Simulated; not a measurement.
# AlInSbN: the cost of one run

Method: DFT PBE, scalar-relativistic, plane waves, PAW.

1 further run of the same task is left out (set aside as unsound or not needed). Runs told in other sessions of the task aren't counted.

## (1) The starting structure

Symmetry: Pmm2, No. 25, orthorhombic system. The conventional cell has a = 3.256 Å, b = 4.349 Å, c = 6.045 Å, α = 90.00°, β = 90.00°, γ = 90.00°. Al (site symmetry mm2) has 2 N at 1.88 Å in its first shell of neighbours. In (site symmetry mm2) has 2 N at 2.34 Å in its first shell of neighbours. Around Sb (site symmetry mm2) lie 2 Al at 2.73 Å and 2 In at 3.06 Å. Around N (site symmetry mm2) lie 2 Al at 1.88 Å and 2 In at 2.34 Å.

Structure file:

```
CELL_PARAMETERS angstrom
3.25600 0.00000 0.00000
0.00000 4.34852 0.00000
0.00000 0.00000 6.04497
ATOMIC_POSITIONS crystal
Al 0.00000 0.00000 0.92049
In 0.50000 0.50000 0.62138
Sb 0.00000 0.50000 0.19237
N 0.50000 0.00000 0.76575
```

The cell was made up by rule, so the compound may not exist in this form.

It is the result of an earlier relaxation at this level (volume 21.40 Å³/atom; gap on the mesh: none (metal)).

The cell was built by a swap of Sb by N on half of its sites in AlInSb2; it need not be the stable form of this composition.

## (2) Electric field gradients at the nuclei

input.yaml

```yaml
crystal:
  lattice:
    - [3.2559951933, 0.0, 0.0]
    - [0.0, 4.3485231319, 0.0]
    - [0.0, 0.0, 6.0449670886]
  atoms:
    - { symbol: Al, position: [0.0, 0.0, -0.0795076321] }
    - { symbol: In, position: [0.5, 0.5, 0.6213814423] }
    - { symbol: Sb, position: [0.0, 0.5, 0.192374685] }
    - { symbol: "N", position: [0.5, 0.0, 0.7657515047] }
basis:
  ecutwfc: 420
kpoints:
  mp_grid: { grid: [14, 10, 8] }
hamiltonian:
  xc: pbe
scf:
  occupations: { method: fermi_dirac, width: 0.15 }
output:
  forces: true
  stress: true
  eigenvalues: true
  efg: {}
checkpoint:
  read: start.run
  write: ck
  compress: false
  write_wavefunctions: false
  write_every: 100000
```

Run with:

```sh
> dft run input.yaml --threads 2 --pin off --max-ram 7168MiB --backend cpu --events-out ev --progress --plain --runs-dir out
```

**Question.** How long does this run take on 2 threads of Intel Xeon at 2.50GHz (Skylake/Cascade Lake), shared host, and how much memory does it need?

About 33 s, with a peak of 0.69 GiB.
